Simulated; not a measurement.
# Ta10TeSe19: gaps at several levels of theory, part 3 of 4

Aim: the gap, band edges and levels at named points of Ta10TeSe19.

DFT PBE+D3(BJ), scalar-relativistic, plane waves, PAW.

### 4 Relaxing cell and atoms

input.yaml

```yaml
crystal:
  lattice:
    - [1.723313759, -4.9782371727, 6.352126771]
    - [-8.5890916034, 2.9702750426, -0.0194708787]
    - [-1.7144675488, -6.8773261982, -6.2858438059]
  atoms:
    - { symbol: Ta, position: [0.8976558909, 0.5998761037, 0.8996927234] }
    - { symbol: Ta, position: [0.6941463354, 0.8011574909, 0.6918868524] }
    - { symbol: Ta, position: [0.7923746437, 0.1919690107, 0.7929858285] }
    - { symbol: Ta, position: [0.5966960685, 0.4041039997, 0.5961275214] }
    - { symbol: Ta, position: [0.4041273744, 0.5972056457, 0.3989660812] }
    - { symbol: Ta, position: [0.2086054906, 0.7998230407, 0.2066214556] }
    - { symbol: Ta, position: [0.5042904524, -0.0011116595, 0.5002261336] }
    - { symbol: Ta, position: [0.3056599216, 0.2043894963, 0.3021262183] }
    - { symbol: Ta, position: [0.1061552326, 0.4013722645, 0.1049887144] }
    - { symbol: Ta, position: [0.0017589813, 0.003952252, 1.0004410509] }
    - { symbol: Te, position: [0.3380873598, 0.7382681921, 0.6463746608] }
    - { symbol: Se, position: [0.1683907224, 0.950245875, 0.4307452021] }
    - { symbol: Se, position: [0.2632806741, 0.3455386406, 0.5320640923] }
    - { symbol: Se, position: [0.066694629, 0.5456997701, 0.3322536868] }
    - { symbol: Se, position: [0.8726538358, 0.7487381586, 0.1329299769] }
    - { symbol: Se, position: [0.6693121949, 0.946383573, 0.932649852] }
    - { symbol: Se, position: [0.9690368478, 0.1464328566, 0.2329818564] }
    - { symbol: Se, position: [0.771149755, 0.3452512519, 0.0298156557] }
    - { symbol: Se, position: [0.5679551007, 0.5471323528, 0.83174371] }
    - { symbol: Se, position: [0.4655818819, 0.1502687954, 0.7295401829] }
    - { symbol: Se, position: [0.7024042883, 0.8542936905, 0.4303839799] }
    - { symbol: Se, position: [0.5029748936, 0.0559918723, 0.2335918154] }
    - { symbol: Se, position: [0.6059358581, 0.4559440743, 0.3305610667] }
    - { symbol: Se, position: [0.4045411091, 0.6537831549, 0.1326478948] }
    - { symbol: Se, position: [0.1988336165, 0.8526722971, 0.9386005296] }
    - { symbol: Se, position: [0.9997276953, 0.0512076077, 0.7336349787] }
    - { symbol: Se, position: [0.3027390646, 0.2528897239, 0.0341179182] }
    - { symbol: Se, position: [0.0946980288, 0.448656519, 0.8371547744] }
    - { symbol: Se, position: [0.8981142866, 0.6542161691, 0.6351790134] }
    - { symbol: Se, position: [0.7994177664, 0.2556476807, 0.5319665732] }
basis:
  ecutwfc: 420
kpoints:
  mp_grid: { grid: [6, 4, 4] }
hamiltonian:
  xc: pbe
  dispersion: d3bj
scf:
  occupations: { method: gaussian, width: 0.1 }
output:
  forces: true
  stress: true
  eigenvalues: true
relax:
  adjacent_minimum: "off"
  f_tol: 0.005
  max_steps: 80
  cell: { stress_tol: 0.05 }
```

On the command line:

```console
> dft run input.yaml --threads 8 --pin off --max-ram 22528MiB --backend cpu --events-out ev --progress --plain --runs-dir out
```

Standard output:

```text
Warning: RAYON_NUM_THREADS=8 ignored (pool sized by the plan → 8); use --threads N
Engine: dft, aarch64-unknown-linux-gnu
Pseudopotentials: kind: paw
Pseudopotential: Ta, paw, valence charge 13, recommended cutoff 420 eV (normal), Ta.paw
Pseudopotential: Te, paw, valence charge 16, recommended cutoff 420 eV (normal), Te.paw
Pseudopotential: Se, paw, valence charge 16, recommended cutoff 420 eV (normal), Se.paw
Functional definition: PBE
  parameter kappa = 0.804
  parameter beta = 0.06672455060314922
  exchange = pbe_x(kappa = kappa, mu = beta*pi^2/3)
  correlation = pbe_c(beta = beta)
Crystal: 30 atoms, lattice volume = 643.769 Å³
Basis set: ecut = 420 eV, 12569 PW (Γ), exchange–correlation on 120×128×128 points (8 copies of the dense FFT grid, shifted against one another)
Bands: 270, of which v1, the nominal top of the filled ones, is band 225 counted from 1 (224 counted from 0)
Symmetry: 1 space group operations
Space group: P1 (ITA 1), of the structure as read, at distance tolerance 8.6e-5 Å
k-points: 52 of 96 (time reversal used)
Non-local potential: Ta, projectors of the file, l = 0: 3, l = 1: 2, l = 2: 2, l = 3: 1
Non-local potential: Te, projectors of the file, l = 0: 2, l = 1: 2, l = 2: 2, l = 3: 2
Non-local potential: Se, projectors of the file, l = 0: 2, l = 1: 2, l = 2: 3, l = 3: 1
PAW form: soft (Blöchl's): semilocal exchange-correlation on the pseudo side does not see the compensation charge
PAW one-centre angular grid: Ta, 590 points (default); XC on 64 Gauss nodes
PAW one-centre angular grid: Te, 590 points (default); XC on 64 Gauss nodes
PAW one-centre angular grid: Se, 590 points (default); XC on 64 Gauss nodes
Initial density: superposition of atomic densities (neutral atoms: chi_scale 0, normalization atom), corrected by the library's trained network
Initial wavefunctions: pseudopotential atomic-orbital guess
Functional: x = pbe(κ = 0.804, μ = 0.2195149727645171), c = pbe(β = 0.06672455060314922)
SCF iter   1: F=—  HF=-210251.924801 eV  |F-HF|=—  |Δ(HF+E_count)|=         —  Δρ=4.91e-3  dr2=2.98e-1  ethr=1.77e-3  ⟨swp⟩=5.0  Hψ=52364  notcnv=0  defer=547
preconditioner: auto → LDOS  [metal: Δε(μ)=0.003 eV  Ē_g=8.387 eV  σ=0.100 eV  W_gap=0.01  n_scr=178 (ndim 8)  ℏωp=19.1 eV  f_vac=0.027  D(μ)=19.19/eV (n_scr^D=144)  β→1.0]
SCF iter   2: F=—  HF=-210251.951692 eV  |F-HF|=—  |Δ(HF+E_count)|=   2.69e-2  Δρ=1.90e-3  dr2=4.63e-2  ethr=6.63e-5  ⟨swp⟩=2.0  Hψ=22568  notcnv=0  defer=1273
SCF iter   3: F=—  HF=-210251.945399 eV  |F-HF|=—  |Δ(HF+E_count)|=   6.29e-3  Δρ=7.15e-4  dr2=1.07e-2  ethr=1.03e-5  ⟨swp⟩=2.0  Hψ=18505  notcnv=0  defer=1273
SCF iter   4: F=—  HF=-210251.944088 eV  |F-HF|=—  |Δ(HF+E_count)|=   1.31e-3  Δρ=2.51e-4  dr2=1.36e-3  ethr=2.38e-6  ⟨swp⟩=2.0  Hψ=18474  notcnv=0  defer=1273
SCF iter   5: F=—  HF=-210251.943987 eV  |F-HF|=—  |Δ(HF+E_count)|=   1.01e-4  Δρ=6.53e-5  dr2=6.38e-5  ethr=3.03e-7  ⟨swp⟩=2.0  Hψ=15461  notcnv=0  defer=1273
SCF iter   6: F=—  HF=-210251.944330 eV  |F-HF|=—  |Δ(HF+E_count)|=   3.43e-4  Δρ=2.11e-5  dr2=7.45e-6  ethr=1.42e-8  ⟨swp⟩=2.0  Hψ=20528  notcnv=0  defer=1140
SCF iter   7: F=—  HF=-210251.944329 eV  |F-HF|=—  |Δ(HF+E_count)|=   6.57e-7  Δρ=8.08e-6  dr2=1.05e-6  ethr=1.66e-9  ⟨swp⟩=2.0  Hψ=20174  notcnv=0  defer=1079
SCF iter   8: F=—  HF=-210251.944329 eV  |F-HF|=—  |Δ(HF+E_count)|=   9.11e-9  Δρ=2.99e-6  dr2=1.33e-7  ethr=2.34e-10  ⟨swp⟩=1.9  Hψ=14582  notcnv=0  defer=1049
SCF iter   9: F=-210251.944329 eV  HF=-210251.944329 eV  |F-HF|=1.48e-8  |Δ(HF+E_count)|=   5.73e-9  Δρ=1.12e-6  dr2=1.89e-8  ethr=2.22e-11  ⟨swp⟩=10.2  Hψ=60981  notcnv=0
SCF 1 converged in 9 iterations: F = -210251.944329 eV  dr2 = 1.89e-8
relax step   1: F+E_penalty+E_count = -210251.94432920 eV  Δ(F+E_penalty+E_count) = +0.000e0 eV  max|allowed force component| = 4.266e-2 eV/Å  Δτ_max = 0.0000 Å  P = +0.005 GPa  Ω = 643.769 Å³  (9 SCF iters, dr2 threshold 1.00e-7 eV, accepted)
[... from here on, the SCF cycles and remarks between the steps are left out ...]
relax step   2: F+E_penalty+E_count = -210251.94344047 eV  Δ(F+E_penalty+E_count) = +8.887e-4 eV  max|allowed force component| = 6.109e-2 eV/Å  Δτ_max = 0.0220 Å  P = +0.029 GPa  Ω = 643.737 Å³  energy of the carried Pulay correction = +5.597e-6 eV  (8 SCF iters, dr2 threshold 1.14e-7 eV, rejected (line search))
relax step   3: F+E_penalty+E_count = -210251.94630819 eV  Δ(F+E_penalty+E_count) = -1.979e-3 eV  max|allowed force component| = 2.253e-2 eV/Å  Δτ_max = 0.0107 Å  P = -0.009 GPa  Ω = 644.135 Å³  energy of the carried Pulay correction = -6.393e-5 eV  (10 SCF iters, accepted)
relax step   4: F+E_penalty+E_count = -210251.94674942 eV  Δ(F+E_penalty+E_count) = -4.412e-4 eV  max|allowed force component| = 1.243e-2 eV/Å  Δτ_max = 0.0043 Å  P = +0.006 GPa  Ω = 643.726 Å³  energy of the carried Pulay correction = +7.588e-6 eV  (7 SCF iters, dr2 threshold 3.17e-8 eV, accepted)
relax step   5: F+E_penalty+E_count = -210251.94682770 eV  Δ(F+E_penalty+E_count) = -7.828e-5 eV  max|allowed force component| = 1.131e-2 eV/Å  Δτ_max = 0.0043 Å  P = -0.006 GPa  Ω = 644.159 Å³  energy of the carried Pulay correction = -6.821e-5 eV  (8 SCF iters, dr2 threshold 9.66e-9 eV, accepted)
relax step   6: F+E_penalty+E_count = -210251.94695015 eV  Δ(F+E_penalty+E_count) = -1.225e-4 eV  max|allowed force component| = 7.114e-3 eV/Å  Δτ_max = 0.0015 Å  P = +0.000 GPa  Ω = 643.947 Å³  energy of the carried Pulay correction = -3.105e-5 eV  (7 SCF iters, dr2 threshold 8.00e-9 eV, accepted)
relax step   7: F+E_penalty+E_count = -210251.94700753 eV  Δ(F+E_penalty+E_count) = -5.738e-5 eV  max|allowed force component| = 4.083e-3 eV/Å  Δτ_max = 0.0017 Å  P = +0.001 GPa  Ω = 643.870 Å³  energy of the carried Pulay correction = -1.759e-5 eV  (7 SCF iters, dr2 threshold 3.16e-9 eV, accepted)
relax step   8: F+E_penalty+E_count = -210251.94705110 eV  Δ(F+E_penalty+E_count) = -4.357e-5 eV  max|allowed force component| = 4.087e-3 eV/Å  Δτ_max = 0.0000 Å  P = +0.001 GPa  Ω = 643.870 Å³  stress off target by 4.60e-3 GPa  SCF on the basis re-selected at this cell (its energy is not comparable with the rows above)  (5 SCF iters)
basis re-selected at this cell: Δ(F+E_penalty+E_count) = -4.357e-5 eV, ΔP = +0.000 GPa vs the last step (what re-selecting the basis moved, of the pressure what is left beyond the Pulay correction that the steps carried, after the strain that the cell walked since its last selection, with what the two solves' SCF thresholds leave and, on support functions, any second-order correction that the steps lacked; it is no measure of the basis error at this ecutwfc). This SCF's stress stands 4.60e-3 GPa from its target on what of the cell is left free (relax.cell.stress_tol is 5.00e-2 GPa) and its largest allowed force component is 4.09e-3 eV/Å (relax.f_tol is 5.00e-3 eV/Å): within both
SCF converged after 5 iterations
Free energy (F): -210251.947051 eV
Harris-Foulkes:  -210251.947051 eV  (|F-HF|=1.16e-10)
Internal energy: -210251.847955 eV  (E = F + TS)
E sigma→0 (E₀):  -210251.897503 eV
Entropy (-TS):   -0.099096 eV (-3.303 meV/atom)
Fermi energy:    11.766796 eV
--- Per-component energies (eV) ---
  E_band       = -8344.132343
  E_kinetic    = 6111.397317
  E_local      = -52913.924901  (includes V_loc(G=0)·N_el)
  E_nonlocal   = -11486.069234
  E_hartree    = 25660.634772
  E_xc         = -4301.898955
  E_vxc        = -4027.770602  (∫ρ·V_xc dr)
  E_paw        = -124942.340756  (= ΣΔE_a)
  E_vpaw       = 2650.976466  (= ΣTr[D̂ρ^β])
  E_aug_tail   = -0.009597  (compensation charges beyond the density's cutoff)
  E_ewald      = -48365.792946
  E_disp       = -13.843656  (pairwise vdW)
  E_smearing   = -0.099096  (= −TS)
  E_closure    = -0.000000  (closes the sum)
  Σ components = -210251.947051   (vs F -210251.947051, Δ=0.00e0)
--- Forces (eV/Å), atoms counted from 1 ---
  atom   1  Ta     0.00381542    -0.00126099    -0.00055649
  atom   2  Ta    -0.00049360    -0.00102027    -0.00219845
  atom   3  Ta    -0.00183265     0.00152934     0.00049349
  atom   4  Ta     0.00403842    -0.00218550    -0.00006422
  atom   5  Ta    -0.00287261     0.00123392     0.00100928
  atom   6  Ta     0.00022071    -0.00190707    -0.00012936
  atom   7  Ta     0.00219976     0.00067708     0.00082590
  atom   8  Ta     0.00116484    -0.00125726     0.00013668
  atom   9  Ta    -0.00324768     0.00408696    -0.00071268
  atom  10  Ta     0.00042892    -0.00165733    -0.00052904
  atom  11  Te     0.00132756    -0.00160357    -0.00061924
  atom  12  Se    -0.00021294    -0.00092626     0.00155127
  atom  13  Se     0.00022949    -0.00053122     0.00088788
  atom  14  Se     0.00068241    -0.00137287     0.00105173
  atom  15  Se    -0.00061197    -0.00049078     0.00168145
  atom  16  Se     0.00079606    -0.00017551     0.00159707
  atom  17  Se    -0.00041570    -0.00172047     0.00062085
  atom  18  Se    -0.00135137    -0.00115348     0.00015965
  atom  19  Se    -0.00116572    -0.00013435     0.00120279
  atom  20  Se    -0.00108391    -0.00065408     0.00039086
  atom  21  Se     0.00105871     0.00303237     0.00046305
  atom  22  Se     0.00017464     0.00002762    -0.00187997
  atom  23  Se    -0.00156014     0.00144076    -0.00139949
  atom  24  Se     0.00086650    -0.00022285    -0.00104396
  atom  25  Se    -0.00041413     0.00105532    -0.00062738
  atom  26  Se     0.00013919     0.00096632    -0.00200095
  atom  27  Se     0.00027706     0.00091397    -0.00014453
  atom  28  Se    -0.00031072     0.00080157    -0.00024198
  atom  29  Se     0.00000998     0.00142088     0.00112399
  atom  30  Se    -0.00185608     0.00108759    -0.00104634
  max |Σ_I F_I| component: 1.87e-6 eV/Å
--- Stress (GPa, compression-positive) ---
        0.002839       0.000047      -0.001319
        0.000047      -0.000487       0.003943
       -0.001319       0.003943      -0.000564
  P = ⅓ Tr σ = 0.0006 GPa (0.006 kbar)
--- Band table (eV; the first three rows and the last of 52) ---
  k-point 0: bands = ["-56.3396", "-56.3370", "-56.2889", "-56.2750", "-56.2736", "-56.2191", "-56.2099", "-56.1193", "-56.0981", "-56.0891", "-35.5080", "-35.5020", "-35.5019", "-35.5004", "-35.4993", "-35.4960", "-35.4957", "-35.4953", "-35.4930", "-35.4923", "-35.4914", "-35.4914", "-35.4908", "-35.4904", "-35.4894", "-35.4877", "-35.4875", "-35.4872", "-35.4869", "-35.4858", "-35.4836", "-35.4833", "-35.4832", "-35.4829", "-35.4819", "-35.4816", "-35.4805", "-35.4801", "-35.4797", "-35.4796", "-35.4790", "-35.4788", "-35.4786", "-35.4783", "-35.4753", "-35.4746", "-35.4742", "-35.4739", "-35.4732", "-35.4729", "-35.4725", "-35.4717", "-35.4717", "-35.4694", "-35.4693", "-35.4683", "-35.4672", "-35.4667", "-35.4666", "-35.4664", "-35.4661", "-35.4656", "-35.4636", "-35.4634", "-35.4623", "-35.4620", "-35.4613", "-35.4612", "-35.4609", "-35.4595", "-35.4559", "-35.4542", "-35.4521", "-35.4506", "-35.4504", "-35.4496", "-35.4456", "-35.4449", "-35.4438", "-35.4433", "-35.4416", "-35.4407", "-35.4394", "-35.4390", "-35.4383", "-35.4376", "-35.4335", "-35.4322", "-35.4318", "-35.4310", "-35.4308", "-35.4306", "-35.4290", "-35.4267", "-35.4264", "-35.4261", "-35.4240", "-35.4228", "-35.4208", "-35.4186", "-35.4156", "-35.4155", "-35.4139", "-35.4118", "-35.4035", "-24.5878", "-24.5796", "-24.5656", "-24.5515", "-24.5407", "-22.9456", "-22.9287", "-22.9172", "-22.9017", "-22.8757", "-22.8433", "-22.8249", "-22.8187", "-22.8168", "-22.8027", "-22.8017", "-22.7902", "-22.7714", "-22.7695", "-22.7677", "-22.7548", "-22.7455", "-22.7326", "-22.7295", "-22.7046", "-22.7006", "-22.6879", "-22.6642", "-22.6167", "-22.6075", "-22.5946", "-22.5822", "-22.5676", "-22.5639", "-22.5535", "-2.5875", "-1.5651", "-1.5155", "-1.2949", "-1.2541", "-1.0546", "-1.0387", "-1.0182", "-0.9648", "-0.9438", "-0.8708", "-0.8191", "-0.7686", "-0.6987", "-0.6601", "-0.6268", "-0.5109", "-0.4318", "-0.3955", "0.9369", "5.4474", "5.9010", "6.4185", "6.4336", "6.7394", "6.7944", "6.9724", "7.0433", "7.1152", "7.1199", "7.2088", "7.2990", "7.3588", "7.4112", "7.4257", "7.5325", "7.5508", "7.7823", "7.8056", "7.9213", "7.9289", "7.9600", "8.1387", "8.1721", "8.2697", "8.3512", "8.5345", "8.5983", "8.8563", "8.8948", "9.0196", "9.0316", "9.1024", "9.1281", "9.1984", "9.2351", "9.2807", "9.3845", "9.3893", "9.6645", "9.7085", "9.8624", "9.9011", "9.9230", "10.0449", "10.1145", "10.1286", "10.1814", "10.2385", "10.2524", "10.3175", "10.4095", "10.4763", "10.5253", "10.5876", "10.6379", "10.9060", "11.0160", "11.0979", "11.2976", "11.4562", "11.4834", "11.6196", "11.6875", "11.7340", "11.7848", "11.9178", "11.9726", "12.0313", "12.1073", "14.0710", "14.0763", "14.2601", "14.3428", "14.4468", "14.5028", "14.6411", "14.6793", "14.7568", "14.7906", "14.8730", "14.9180", "14.9551", "15.0010", "15.0497", "15.0742", "15.1283", "15.1683", "15.1841", "15.2488", "15.2878", "15.3079", "15.3401", "15.4227", "15.4365", "15.4413", "15.5496", "15.6170", "15.6592", "15.6852", "15.9168", "16.1786", "16.2286", "16.3779", "16.4192", "16.5406", "16.5887", "16.6066", "16.6398", "16.7227"]
[... 3 lines left out ...]
--- Relaxed structure (7 steps of the walk, 6 accepted, 1 SCFs on fresh bases) ---
  F+E_penalty+E_count = -210251.94705110 eV   max|allowed force component| = 4.087e-3 eV/Å   (the final SCF, on the basis selected at the relaxed cell)
  cell:  # Å, volume = 643.8695 Å³
    - [1.725414737788816, -4.9568639899892295, 6.340040427202953]
    - [-8.587959120375952, 2.9701917674879224, -0.01265302408651369]
    - [-1.7157159530106953, -6.895996034667992, -6.311884064191517]
  atoms:
    - { symbol: Ta, position: [0.8971774086945683, 0.599406875110251, 0.899198106779268] }
    - { symbol: Ta, position: [0.6944601593407858, 0.8019216161264271, 0.6920528465683038] }
    - { symbol: Ta, position: [0.7915829407831428, 0.19246657427956435, 0.7920795417601012] }
    - { symbol: Ta, position: [0.5968345188654359, 0.4029718694781193, 0.5962133308026915] }
    - { symbol: Ta, position: [0.40412719338068337, 0.5980969828521917, 0.3995611972185599] }
    - { symbol: Ta, position: [0.20854507247468135, 0.7992550502149575, 0.2064267963143122] }
    - { symbol: Ta, position: [0.5047165957775281, -0.0005271094067405854, 0.5006745400752978] }
    - { symbol: Ta, position: [0.3067631523350654, 0.20351486627849671, 0.3029630645729733] }
    - { symbol: Ta, position: [0.10553648875544702, 0.4021830088147579, 0.10426235704601336] }
    - { symbol: Ta, position: [0.0014447930216043847, 0.003095623575909895, 1.0002957316446233] }
    - { symbol: Te, position: [0.33699749783536903, 0.7380619243572866, 0.6456523334982467] }
    - { symbol: Se, position: [0.16757936580693408, 0.9497036645297, 0.4300182009259821] }
    - { symbol: Se, position: [0.26267022008967916, 0.34558790590828947, 0.5308328581422918] }
    - { symbol: Se, position: [0.06567090796581337, 0.5453532715738603, 0.3314801460691897] }
    - { symbol: Se, position: [0.8719539219030277, 0.7482784349473506, 0.132018860867179] }
    - { symbol: Se, position: [0.6686632048692408, 0.9466979750883073, 0.9314982682659132] }
    - { symbol: Se, position: [0.9691397029943434, 0.1468756316408731, 0.23188834490935034] }
    - { symbol: Se, position: [0.7698506491812072, 0.3451477672555038, 0.028920965031298318] }
    - { symbol: Se, position: [0.5669018482986372, 0.5471031107087002, 0.8304490302022383] }
    - { symbol: Se, position: [0.4639474518404753, 0.14979795804370177, 0.7290873632329926] }
    - { symbol: Se, position: [0.7032785252877286, 0.8545818983746887, 0.43110303686898954] }
    - { symbol: Se, position: [0.5042913959874203, 0.05565864479123938, 0.23476372807441054] }
    - { symbol: Se, position: [0.6064421519365597, 0.45652803677729664, 0.3319222809750557] }
    - { symbol: Se, position: [0.40577724195783926, 0.6538444397040726, 0.13384041991510678] }
    - { symbol: Se, position: [0.19977893999318747, 0.852486025777736, 0.9395858573899265] }
    - { symbol: Se, position: [1.0005314168491575, 0.0516979437659542, 0.7348916798764553] }
    - { symbol: Se, position: [0.30318455337859984, 0.2531430726964614, 0.035578571244988255] }
    - { symbol: Se, position: [0.0957601463803453, 0.44891737524532294, 0.8375834554938417] }
    - { symbol: Se, position: [0.898342584463946, 0.6541305890307192, 0.6356866361500798] }
    - { symbol: Se, position: [0.8010499496515452, 0.2560188727590018, 0.5324704499843171] }
```

It took 34 min on 8 threads of Arm Neoverse V1, shared host; peak memory 10 GiB.

Relaxation path:

| step | energy from step 1 (eV/cell) | largest force component (eV/Å) | pressure (GPa) | volume (Å³) |
| --- | --- | --- | --- | --- |
| 1 | 0.0000 | 0.0427 | 0.01 | 643.77 |
| 2 | 0.0009 | 0.0611 | 0.03 | 643.74 |
| 3 | -0.0020 | 0.0225 | -0.01 | 644.13 |
| 4 | -0.0024 | 0.0124 | 0.01 | 643.73 |
| 5 | -0.0025 | 0.0113 | -0.01 | 644.16 |
| 6 | -0.0026 | 0.0071 | 0.00 | 643.95 |
| 7 | -0.0027 | 0.0041 | 0.00 | 643.87 |
| 8 | -0.0027 | 0.0041 | 0.00 | 643.87 |

Step 1 is the start. Step 8 repeats the geometry before it on a plane-wave basis chosen anew for that cell, so its energy need not be comparable with the rows above. Step 2 was tried and not accepted.

|  | before | after | change |
| --- | --- | --- | --- |
| a (Å) | 8.252 | 8.231 | -0.3 % |
| b (Å) | 9.088 | 9.087 | 0.0 % |
| c (Å) | 9.474 | 9.505 | +0.3 % |
| α (°) | 93.72 | 93.76 | +0.1 % |
| β (°) | 96.35 | 96.46 | +0.1 % |
| volume (Å³/atom) | 21.46 | 21.46 | 0.0 % |
| shortest distance (Å) | 2.558 | 2.560 | +0.1 % |
| space group (0.01 Å) | P1 | P1 | same |

(Continued in part 4 of 4.)
